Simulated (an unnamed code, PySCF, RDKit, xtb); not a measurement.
**CH4BF3O: ranking a sample of isomers**

Which of a sample of isomers of CH4BF3O is the most stable in the gas at 298.15 K, and what are its properties? The sample is small against all isomers, and the most stable one of this formula need not be in it. One structure proposed beforehand is put among the starts (marked given), to see whether the search confirms or beats it.

The funnel: GFN2-xTB relaxations, single points with a density functional, relaxations at PBE0-D4/def2-SVP, harmonic vibrations, and a last energy at a higher level. All values are calculated.

1 further run of the same task is left out (set aside as unsound or not needed).

**1. Drawing up candidates**

Isomers were drawn by moving bonds and hydrogen atoms under normal valences; this is a sample, not all of them. O–O, O–halogen and N–halogen bonds and N–N–N chains are not drawn. That gives 10 candidates.

```csv
label,SMILES,spin
c207,[OH2+][C@H](F)[BH-](F)F,singlet
c284,C[OH+][B-](F)(F)F,singlet
c357,[OH2+][BH2-]C(F)(F)F,singlet
c358,[OH2+][B-](F)(F)CF,singlet
c685,F[BH2-][OH+]C(F)F,singlet
c787,[BH3-][OH+]C(F)(F)F,singlet
c830,FC[OH+][BH-](F)F,singlet
c843,[OH2+][B@H-](F)C(F)F,singlet
c881,[OH2+]C(F)(F)[BH2-]F,singlet
c935,[OH2+]C[B-](F)(F)F,singlet
```

Candidates are built by distance geometry, with a force field where one applies, in up to four conformers (letters a to d).

**2. Search with GFN2-xTB**

All 24 starts are relaxed the same way. One of them, c830b (drawn by moving bonds, embedded by distance geometry and UFF), in full:

File start.xyz:

```xyz
10
c830b
C     -1.729914    -0.418611    -1.857988
B     -0.326350    -0.699396     0.080562
F     -1.961037     0.355931    -2.974465
F     -1.482570    -0.772665     0.912501
F      0.058449    -2.019116    -0.342304
O     -0.589819     0.121732    -1.166287
H     -2.623940    -0.443499    -1.351166
H     -1.460751    -1.412111    -2.238345
H     -0.929284     0.979045    -0.847884
H      0.542262    -0.155553     0.642990
```

Started as:

```bash
xtb start.xyz --gfn 2 --opt
```

Log (excerpt; [...] marks lines left out):

```text
* xtb version 6.7.1
[...]
          :  # basis functions                  28          :
[...]
          :  # electrons                        38          :
[...]
          :  Hamiltonian                  GFN2-xTB          :
[...]
          :  net charge                          0          :
          :  unpaired electrons                  0          :
[...]
   *** convergence criteria satisfied after 11 iterations ***
[...]
   *** GEOMETRY OPTIMIZATION CONVERGED AFTER 18 ITERATIONS ***
[...]
   *** convergence criteria satisfied after 3 iterations ***
[...]
         ::                     SUMMARY                     ::
         :::::::::::::::::::::::::::::::::::::::::::::::::::::
         :: total energy             -23.778682452658 Eh    ::
         :: gradient norm              0.000527293902 Eh/a0 ::
         :: HOMO-LUMO gap              8.505493141764 eV    ::
         ::.................................................::
         :: SCC energy               -23.879731658463 Eh    ::
         :: -> isotropic ES            0.091059596491 Eh    ::
         :: -> anisotropic ES          0.002164385451 Eh    ::
         :: -> anisotropic XC         -0.011581513212 Eh    ::
         :: -> dispersion             -0.004022042368 Eh    ::
         :: repulsion energy           0.101049205805 Eh    ::
         :: add. restraining           0.000000000000 Eh    ::
         :: total charge               0.000000000000 e     ::
         :::::::::::::::::::::::::::::::::::::::::::::::::::::
[...]
        19        2.0000           -0.4548282             -12.3765 (HOMO)
        20                         -0.1422571              -3.8710 (LUMO)
[...]
          | TOTAL ENERGY              -23.778682452658 Eh   |
          | GRADIENT NORM               0.000527293902 Eh/α |
          | HOMO-LUMO GAP               8.505493141764 eV   |
           -------------------------------------------------
[...]
```

**3. What the search left**

24 of the 24 relaxations converged; 4 ended on a minimum already found. 20 distinct structures remain:

```csv
label,start,SMILES after,spin,energy (kcal/mol),note
c284a,given,C[OH+][B-](F)(F)F,singlet,0.0,
c830b,drawn,[F][BH][F].[OH][CH2][F] ‡,singlet,30.5,loosely bound
c830c,drawn,[F][BH][F].[OH][CH2][F] ‡,singlet,30.6,loosely bound
c830a,drawn,[F][BH][F].[OH][CH2][F] ‡,singlet,30.7,loosely bound
c830d,drawn,[F][BH][F].[OH][CH2][F] ‡,singlet,32.3,loosely bound
c358c,drawn,[OH2+][B-](F)(F)CF,singlet,34.5,
c358a,drawn,[F][CH2][B]([F])[F].[OH2] ‡,singlet,38.3,loosely bound
c358b,drawn,[F][CH2][B]([F])[F].[OH2] ‡,singlet,43.2,loosely bound
c935a,drawn,[OH2+]C[B-](F)(F)F,singlet,43.8,
c843b,drawn,[OH2+][B@H-](F)C(F)F,singlet,61.2,
c685a,drawn,BF.OC(F)F,singlet,61.3,fell apart
c685b,drawn,BF.OC(F)F,singlet,61.5,fell apart
c843a,drawn,[OH2+][B@H-](F)C(F)F,singlet,64.4,
c685c,drawn,BF.OC(F)F,singlet,66.0,fell apart
c207c,drawn,[OH2+][C@H](F)[BH-](F)F,singlet,73.4,
c207b,drawn,[OH2+][C@H](F)[BH-](F)F,singlet,73.7,
c357b,drawn,[OH2+][BH2-]C(F)(F)F,singlet,83.8,
c357a,drawn,[OH2+][BH2-]C(F)(F)F,singlet,85.7,
c787a,drawn,[BH3].[OH][C]([F])([F])[F] ‡,singlet,94.8,loosely bound
c881a,drawn,[OH][C]([F])([F])[BH2][FH] ‡,singlet,97.8,bonds changed
```

‡ marks the bonded skeleton alone, with all bonds drawn single: no Lewis structure was assigned that passes a check against the bond lengths.

**4. Single points on the low minima**

A choice of the minima (the low ones first, few conformers of a pattern, up to a cap) and the lowest that fell apart get a single point at r2SCAN-D4/def2-SVP on the tight-binding geometry, and one at HF/STO-3G for comparison. The lowest singlets are also tried as triplets at the same geometry (label ending in t). The first, c284a:

File input.yaml:

```yaml
crystal:
  periodic: [false, false, false]
  atoms:
    - {symbol: C, position_ang: [0.010770, -1.048897, 0.770786]}
    - {symbol: B, position_ang: [-0.275642, 1.032002, -0.875240]}
    - {symbol: F, position_ang: [-1.253686, 0.373683, -1.495362]}
    - {symbol: F, position_ang: [0.623801, 1.649924, -1.647408]}
    - {symbol: F, position_ang: [-0.649054, 1.721731, 0.218116]}
    - {symbol: O, position_ang: [0.701292, -0.239316, -0.184433]}
    - {symbol: H, position_ang: [0.691807, -1.811617, 1.147664]}
    - {symbol: H, position_ang: [-0.815405, -1.516513, 0.238903]}
    - {symbol: H, position_ang: [-0.383471, -0.445849, 1.589925]}
    - {symbol: H, position_ang: [1.432687, 0.233752, 0.239950]}
basis:
  gaussian: {orbitals: def2-SVP}
hamiltonian: {xc: {name: r2SCAN}, dispersion: d4}
scf: {lower_state_search: off}
output: {orbitals: {seedname: orbitals}}
```

Started as:

```bash
dft run input.yaml --threads 2 --pin off --max-ram 5220MiB --events-out events.jsonl --progress --plain --runs-dir runs
```

Log (excerpt; [...] marks lines left out):

```text
Warning: RAYON_NUM_THREADS=2 ignored (pool sized by the plan → 2); use --threads N
Functional definition: r2SCAN
  name "r2SCAN"
[...]
1131 factors; their error is unknown
[...]
mean field -11966.48094433 eV, -439.7600635321 hartree, gradient 2.9e-6 eV, S^2 0.000000; 0 other end points of the search recorded, 0 dependent functions left out
reference -11966.48095329 eV, -439.7600638612 hartree; 25, 25 occupied and 79, 79 virtual orbitals, 1131 factors
Total energy: -11966.51956814 eV, -439.7614829308 hartree
Checks for a lower state left out: stability, starts, cluster_reference, orbital_swaps, neighbouring_geometries, increment
```

Run time: 2 s. Hardware: 2 threads of Arm Neoverse V2, shared host.

Relative energies in kcal/mol, each column from its lowest structure that stays in one piece:

```csv
label,SMILES,spin,GFN2-xTB,HF/STO-3G,r2SCAN-D4/def2-SVP
c284a,C[OH+][B-](F)(F)F,singlet,0.0,0.0,0.0
c358c,[OH2+][B-](F)(F)CF,singlet,34.5,41.3,37.2
c830c,[F][BH][F].[OH][CH2][F] ‡,singlet,30.6,47.1,52.5
c830b,[F][BH][F].[OH][CH2][F] ‡,singlet,30.5,47.0,52.6
c685a,BF.OC(F)F,singlet,61.3,87.4,95.9
c284at,C[OH+][B-](F)(F)F,triplet,–,–,191.9
c358ct,[OH2+][B-](F)(F)CF,triplet,–,–,207.1
c830ct,[F][BH][F].[OH][CH2][F] ‡,triplet,–,–,252.8
```

‡ marks the bonded skeleton alone, with all bonds drawn single: no Lewis structure was assigned that passes a check against the bond lengths.

**5. Patterns that tight binding lost**

Some ordinary bonding patterns rearranged or fell apart under GFN2-xTB. Their starts are relaxed at r2SCAN-D4/def2-SVP instead (label ending in r). The first, c685ar:

File input.yaml:

```yaml
crystal:
  periodic: [false, false, false]
  atoms:
    - {symbol: C, position_ang: [-0.488388, -0.844610, 0.051709]}
    - {symbol: B, position_ang: [-1.622479, -0.270391, -1.989137]}
    - {symbol: F, position_ang: [-2.026080, 0.861965, -2.777166]}
    - {symbol: F, position_ang: [0.134721, -0.365414, 1.180025]}
    - {symbol: F, position_ang: [0.490509, -1.625623, -0.649493]}
    - {symbol: O, position_ang: [-0.845645, 0.214840, -0.781552]}
    - {symbol: H, position_ang: [-0.988596, -0.988318, -2.626647]}
    - {symbol: H, position_ang: [-2.630878, -0.786804, -1.587958]}
    - {symbol: H, position_ang: [-1.455954, 0.778510, -0.250645]}
    - {symbol: H, position_ang: [-1.361252, -1.519207, 0.345478]}
basis:
  gaussian: {orbitals: def2-SVP}
hamiltonian: {xc: {name: r2SCAN}, dispersion: d4}
scf: {lower_state_search: "off"}
relax: {f_tol: 0.01}
output: {orbitals: {seedname: orbitals}}
```

Started as:

```bash
dft run input.yaml --threads 2 --pin off --max-ram 5220MiB --events-out events.jsonl --progress --plain --runs-dir runs
```

Log (excerpt; [...] marks lines left out):

```text
Warning: RAYON_NUM_THREADS=2 ignored (pool sized by the plan → 2); use --threads N
[...]
Functional definition: r2SCAN
  name "r2SCAN"
[...]
1131 factors; their error is unknown
[...]
mean field -11961.28697084 eV, -439.5691885268 hartree, gradient 5.1e-6 eV, S^2 0.000000; 0 other end points of the search recorded, 0 dependent functions left out
[...]
reference -11961.28697828 eV, -439.5691888002 hartree; 25, 25 occupied and 79, 79 virtual orbitals, 1131 factors
[...]
Atom 6 at    -1.281974     0.235474    -3.142115 Å, force    -0.001306     0.000171    -0.001027 eV/Å
Atom 7 at    -1.871345    -1.576676    -2.227497 Å, force    -0.003277     0.002598    -0.002520 eV/Å
Atom 8 at    -0.195588     0.728078    -0.929848 Å, force     0.003077     0.002371     0.003193 eV/Å
Atom 9 at    -1.732280    -0.860143     0.403207 Å, force    -0.002932     0.000564     0.000940 eV/Å
Dipole moment:     0.277436     0.240069     0.371728 e Å
Checks for a lower state left out: stability, starts, cluster_reference, orbital_swaps, neighbouring_geometries, increment
```

Wall time 92 s (2 threads of Arm Neoverse V2, shared host).

Energies at r2SCAN-D4/def2-SVP after that relaxation, from the lowest structure of the screen (which was not relaxed at this level):

```csv
label,SMILES,spin,energy (kcal/mol)
c685ar,[BH2][F].[OH][CH]([F])[F] ‡,singlet,94.8
c787ar,[BH3].[OH][C]([F])([F])[F] ‡,singlet,130.8
```

‡ marks the bonded skeleton alone, with all bonds drawn single: no Lewis structure was assigned that passes a check against the bond lengths.

**6. Relaxing the best candidates**

3 candidates are relaxed at PBE0-D4/def2-SVP (chosen among the lowest in one piece). The first, c284a:

File input.yaml:

```yaml
basis:
  gaussian: {orbitals: def2-SVP}
crystal:
  periodic: [false, false, false]
  atoms:
    - symbol: C
      position_ang: [0.010770, -1.048897, 0.770786]
    - symbol: B
      position_ang: [-0.275642, 1.032002, -0.875240]
    - symbol: F
      position_ang: [-1.253686, 0.373683, -1.495362]
    - symbol: F
      position_ang: [0.623801, 1.649924, -1.647408]
    - symbol: F
      position_ang: [-0.649054, 1.721731, 0.218116]
    - symbol: O
      position_ang: [0.701292, -0.239316, -0.184433]
    - symbol: H
      position_ang: [0.691807, -1.811617, 1.147664]
    - symbol: H
      position_ang: [-0.815405, -1.516513, 0.238903]
    - symbol: H
      position_ang: [-0.383471, -0.445849, 1.589925]
    - symbol: H
      position_ang: [1.432687, 0.233752, 0.239950]
total_charge: 0
hamiltonian: {xc: pbe0, dispersion: d4}
scf: {lower_state_search: off}
relax: {f_tol: 0.003}
```

Started as:

```bash
dft run input.yaml --threads 2 --pin off --max-ram 5220MiB --events-out events.jsonl --progress --plain --runs-dir runs
```

Log (excerpt; [...] marks lines left out):

```text
Warning: RAYON_NUM_THREADS=2 ignored (pool sized by the plan → 2); use --threads N
[...]
Functional definition: PBE0
  name "PBE0"
[...]
1106 factors; integrals over basis functions are off by at most 3.1e-4 eV
[...]
mean field -11959.95484614 eV, -439.5202338470 hartree, gradient 7.8e-6 eV, S^2 0.000000; 0 other end points of the search recorded, 0 dependent functions left out
[...]
Atom 6 at     0.680971    -1.847967     1.085346 Å, force     0.000277    -0.001404     0.000731 eV/Å
Atom 7 at    -0.896018    -1.422661     0.345312 Å, force    -0.000391     0.000329    -0.000590 eV/Å
Atom 8 at    -0.255355    -0.415003     1.683532 Å, force    -0.000153     0.000538     0.000545 eV/Å
Atom 9 at     1.472359     0.164847     0.118806 Å, force     0.002034     0.000744     0.000932 eV/Å
Dipole moment:     0.499043    -0.689485     0.723499 e Å
Checks for a lower state left out: stability, starts, cluster_reference, orbital_swaps, neighbouring_geometries, increment
```

Wall time 24 s (2 threads of Arm Neoverse V2, shared host).

Energy change by step (eV): 0.0000, -0.0233, -0.0285, -0.0324, -0.0341, -0.0349, -0.0359, -0.0362, -0.0364, -0.0364, -0.0364.

After the run. Bond lengths: B2–F3 1.347 Å, B2–F4 1.352 Å, B2–F5 1.357 Å, C1–O6 1.427 Å, B2–O6 1.696 Å, C1–H7 1.098 Å, C1–H8 1.096 Å, C1–H9 1.099 Å, O6–H10 0.967 Å. Some angles: F3–B2–F4 117.3°, F3–B2–F5 115.2°, F3–B2–O6 102.5°, F4–B2–F5 115.3°, F4–B2–O6 100.1°, F5–B2–O6 102.9°, C1–O6–B2 117.1°, C1–O6–H10 112.1°, B2–O6–H10 107.9°, O6–C1–H7 109.3°.

**7. The relaxed candidates**

```csv
label,spin,r2SCAN-D4/def2-SVP (kcal/mol),"PBE0-D4/def2-SVP, relaxed (kcal/mol)",time
c284a,singlet,0.0,0.0,24 s
c358c,singlet,37.2,35.1,22 s
c830c,singlet,52.5,51.1,50 s
```

c284a: Bond lengths: B2–F3 1.347 Å, B2–F4 1.352 Å, B2–F5 1.357 Å, C1–O6 1.427 Å, B2–O6 1.696 Å, C1–H7 1.098 Å, C1–H8 1.096 Å, C1–H9 1.099 Å, O6–H10 0.967 Å. Some angles: F3–B2–F4 117.3°, F3–B2–F5 115.2°, F3–B2–O6 102.5°, F4–B2–F5 115.3°, F4–B2–O6 100.1°, F5–B2–O6 102.9°, C1–O6–B2 117.1°, C1–O6–H10 112.1°, B2–O6–H10 107.9°, O6–C1–H7 109.3°.

c358c: Bond lengths: C1–B2 1.613 Å, B2–F3 1.354 Å, B2–F4 1.371 Å, C1–F5 1.418 Å, B2–O6 1.685 Å, O6–H7 0.983 Å, O6–H8 0.969 Å, C1–H9 1.101 Å, C1–H10 1.101 Å. Some angles: C1–B2–F3 116.7°, C1–B2–F4 116.0°, C1–B2–O6 99.8°, F3–B2–F4 113.9°, F3–B2–O6 105.9°, F4–B2–O6 101.3°, B2–C1–F5 107.9°, B2–C1–H9 112.3°, B2–C1–H10 113.4°, F5–C1–H9 107.4°.

c830c: Bond lengths: C1–F3 1.348 Å, B2–F4 1.349 Å, B2–F5 1.351 Å, C1–O6 1.401 Å, C1–H7 1.099 Å, C1–H8 1.102 Å, O6–H9 0.969 Å, B2–H10 1.208 Å. Angles: F3–C1–O6 109.3°, F4–B2–F5 115.1°, F3–C1–H7 110.3°, F3–C1–H8 109.1°, O6–C1–H7 106.1°, O6–C1–H8 111.1°, F4–B2–H10 119.2°, F5–B2–H10 118.1°, C1–O6–H9 111.8°, H7–C1–H8 111.0°.

**8. Vibrations and thermal terms**

The lowest few in one piece go on as finalists. Harmonic vibrations at PBE0-D4/def2-SVP test each finalist and give the zero-point energy and the thermal terms. The first, c284a:

File input.yaml:

```yaml
crystal:
  periodic: [false, false, false]
  atoms:
    - {symbol: C, position_ang: [0.013071, -1.021920, 0.807773]}
    - {symbol: B, position_ang: [-0.283556, 1.021065, -0.882071]}
    - {symbol: F, position_ang: [-1.162996, 0.341051, -1.643158]}
    - {symbol: F, position_ang: [0.687053, 1.711045, -1.522699]}
    - {symbol: F, position_ang: [-0.814767, 1.640034, 0.202748]}
    - {symbol: O, position_ang: [0.642337, -0.221590, -0.192688]}
    - {symbol: H, position_ang: [0.680971, -1.847967, 1.085346]}
    - {symbol: H, position_ang: [-0.896018, -1.422661, 0.345312]}
    - {symbol: H, position_ang: [-0.255355, -0.415003, 1.683532]}
    - {symbol: H, position_ang: [1.472359, 0.164847, 0.118806]}
basis:
  gaussian:
    orbitals: def2-SVP
hamiltonian:
  xc: {name: PBE0}
  dispersion: d4
scf:
  lower_state_search: off
phonons: {}
```

Started as:

```bash
dft run input.yaml --threads 2 --pin off --max-ram 5220MiB --events-out events.jsonl --progress --plain --runs-dir runs
```

Log (excerpt; [...] marks lines left out):

```text
Warning: RAYON_NUM_THREADS=2 ignored (pool sized by the plan → 2); use --threads N
Functional definition: PBE0
  name "PBE0"
[...]
1109 factors; integrals over basis functions are off by at most 2.6e-4 eV
[...]
mean field -11959.99139177 eV, -439.5215768743 hartree, gradient 7.6e-6 eV, S^2 0.000000; 0 other end points of the search recorded, 0 dependent functions left out
[...]
Atom 9 at     1.472359     0.164847     0.118806 Å, force     0.002021     0.000767     0.000936 eV/Å
Dipole moment:     0.499044    -0.689486     0.723497 e Å
Vibrations: 51.06 156.82 174.15 303.49 315.87 401.01 466.45 505.91 628.47 655.26 860.43 1071.78 1108.85 1181.23 1315.60 1323.40 1390.50 1457.62 1469.62 1483.80 3083.33 3195.42 3221.18 3844.58 cm⁻¹, zero-point energy 1.839048 eV
Checks for a lower state left out: stability, starts, cluster_reference, orbital_swaps, neighbouring_geometries, increment
```

It took 1.7 min on 2 threads of Arm Neoverse V2, shared host.

**9. Thermal terms of the finalists**

At 298.15 K and 1 atm, ideal gas, rigid rotor and harmonic oscillator:

```csv
label,SMILES,spin,point group,lowest mode (cm⁻¹),zero-point (kcal/mol),G − E (kcal/mol)
c284a,C[OH+][B-](F)(F)F,singlet,C1,51,42.4,22.4
c358c,[OH2+][B-](F)(F)CF,singlet,C1,96,42.1,22.6
c830c,[F][BH][F].[OH][CH2][F] ‡,singlet,C1,39,41.6,20.6
```

Chiral structures get −RT ln 2 for their mirror image.

‡ marks the bonded skeleton alone, with all bonds drawn single: no Lewis structure was assigned that passes a check against the bond lengths.

**10. Energies at the top level**

Each finalist gets a single point at CCSD(T)/def2-SVP + MP2/def2-TZVPP - MP2/def2-SVP.

c284a, CCSD(T)/def2-SVP:

File input.yaml:

```yaml
basis:
  gaussian:
    orbitals: def2-SVP
crystal:
  periodic: [false, false, false]
  atoms:
    - symbol: C
      position_ang: [0.013071, -1.021920, 0.807773]
    - symbol: B
      position_ang: [-0.283556, 1.021065, -0.882071]
    - symbol: F
      position_ang: [-1.162996, 0.341051, -1.643158]
    - symbol: F
      position_ang: [0.687053, 1.711045, -1.522699]
    - symbol: F
      position_ang: [-0.814767, 1.640034, 0.202748]
    - symbol: O
      position_ang: [0.642337, -0.221590, -0.192688]
    - symbol: H
      position_ang: [0.680971, -1.847967, 1.085346]
    - symbol: H
      position_ang: [-0.896018, -1.422661, 0.345312]
    - symbol: H
      position_ang: [-0.255355, -0.415003, 1.683532]
    - symbol: H
      position_ang: [1.472359, 0.164847, 0.118806]
correlation:
  method: ccsd_t
  frozen_orbitals: {B: 1, C: 1, O: 1, H: 0, F: 1}
```

Started as:

```bash
dft run input.yaml --threads 2 --pin off --max-ram 5220MiB --events-out events.jsonl --progress --plain --runs-dir runs
```

Log (excerpt; [...] marks lines left out):

```text
Warning: RAYON_NUM_THREADS=2 ignored (pool sized by the plan → 2); use --threads N
Functional definition: HF
  name "HF"
[...]
1006 factors; integrals over basis functions are off by at most 1.1e-3 eV
[...]
mean field -11916.16715435 eV, -437.9110658540 hartree, gradient 3.7e-6 eV, S^2 0.000000; 0 other end points of the search recorded, 0 dependent functions left out
6 core orbitals not correlated: weight in the atoms' cores, before any rotation towards them, 1.000 or more for the frozen orbitals, at most 0.000 for the correlated occupied ones
reference -11916.16715435 eV, -437.9110658540 hartree; 19, 19 occupied and 79, 79 virtual orbitals, 1006 factors
second order -26.48762053 eV of doubles, -0.00000000 eV of singles
cycle   1  -26.68946385 eV  change   -2.0e-1 eV  update   9.9e-2
[...]
cycle   9  -27.32539714 eV  change    2.6e-6 eV  update   1.0e-5
perturbative correction -0.50101094 eV, -0.0184118126 hartree
Total energy: -11943.99356243 eV, -438.9336674895 hartree
```

Wall time 17 s (2 threads of Arm Neoverse V2, shared host); peak memory 0.54 GiB.

**11. c284a at MP2/def2-TZVPP**

File input.yaml:

```yaml
crystal:
  periodic: [false, false, false]
  atoms:
    - {symbol: C, position_ang: [0.013071, -1.021920, 0.807773]}
    - {symbol: B, position_ang: [-0.283556, 1.021065, -0.882071]}
    - {symbol: F, position_ang: [-1.162996, 0.341051, -1.643158]}
    - {symbol: F, position_ang: [0.687053, 1.711045, -1.522699]}
    - {symbol: F, position_ang: [-0.814767, 1.640034, 0.202748]}
    - {symbol: O, position_ang: [0.642337, -0.221590, -0.192688]}
    - {symbol: H, position_ang: [0.680971, -1.847967, 1.085346]}
    - {symbol: H, position_ang: [-0.896018, -1.422661, 0.345312]}
    - {symbol: H, position_ang: [-0.255355, -0.415003, 1.683532]}
    - {symbol: H, position_ang: [1.472359, 0.164847, 0.118806]}
basis:
  gaussian: {orbitals: def2-TZVPP}
correlation: {method: mp2, frozen_orbitals: {B: 1, C: 1, O: 1, H: 0, F: 1}}
```

Started as:

```bash
dft run input.yaml --threads 2 --pin off --max-ram 5220MiB --events-out events.jsonl --progress --plain --runs-dir runs
```

Log (excerpt; [...] marks lines left out):

```text
Warning: RAYON_NUM_THREADS=2 ignored (pool sized by the plan → 2); use --threads N
Functional definition: HF
  name "HF"
[...]
1529 factors; integrals over basis functions are off by at most 8.4e-4 eV
[...]
mean field -11930.86000529 eV, -438.4510181671 hartree, gradient 1.9e-6 eV, S^2 0.000000; 0 other end points of the search recorded, 0 dependent functions left out
6 core orbitals not correlated: weight in the atoms' cores, before any rotation towards them, 1.000 or more for the frozen orbitals, at most 0.000 for the correlated occupied ones
reference -11930.86000529 eV, -438.4510181671 hartree; 19, 19 occupied and 217, 217 virtual orbitals, 1529 factors
second order -34.56567453 eV of doubles, -0.00000000 eV of singles
Total energy: -11965.42567982 eV, -439.7212832766 hartree
```

Wall time 6.3 s (2 threads of Arm Neoverse V2, shared host); peak memory 0.59 GiB.

(Continued in part 2 of 2.)
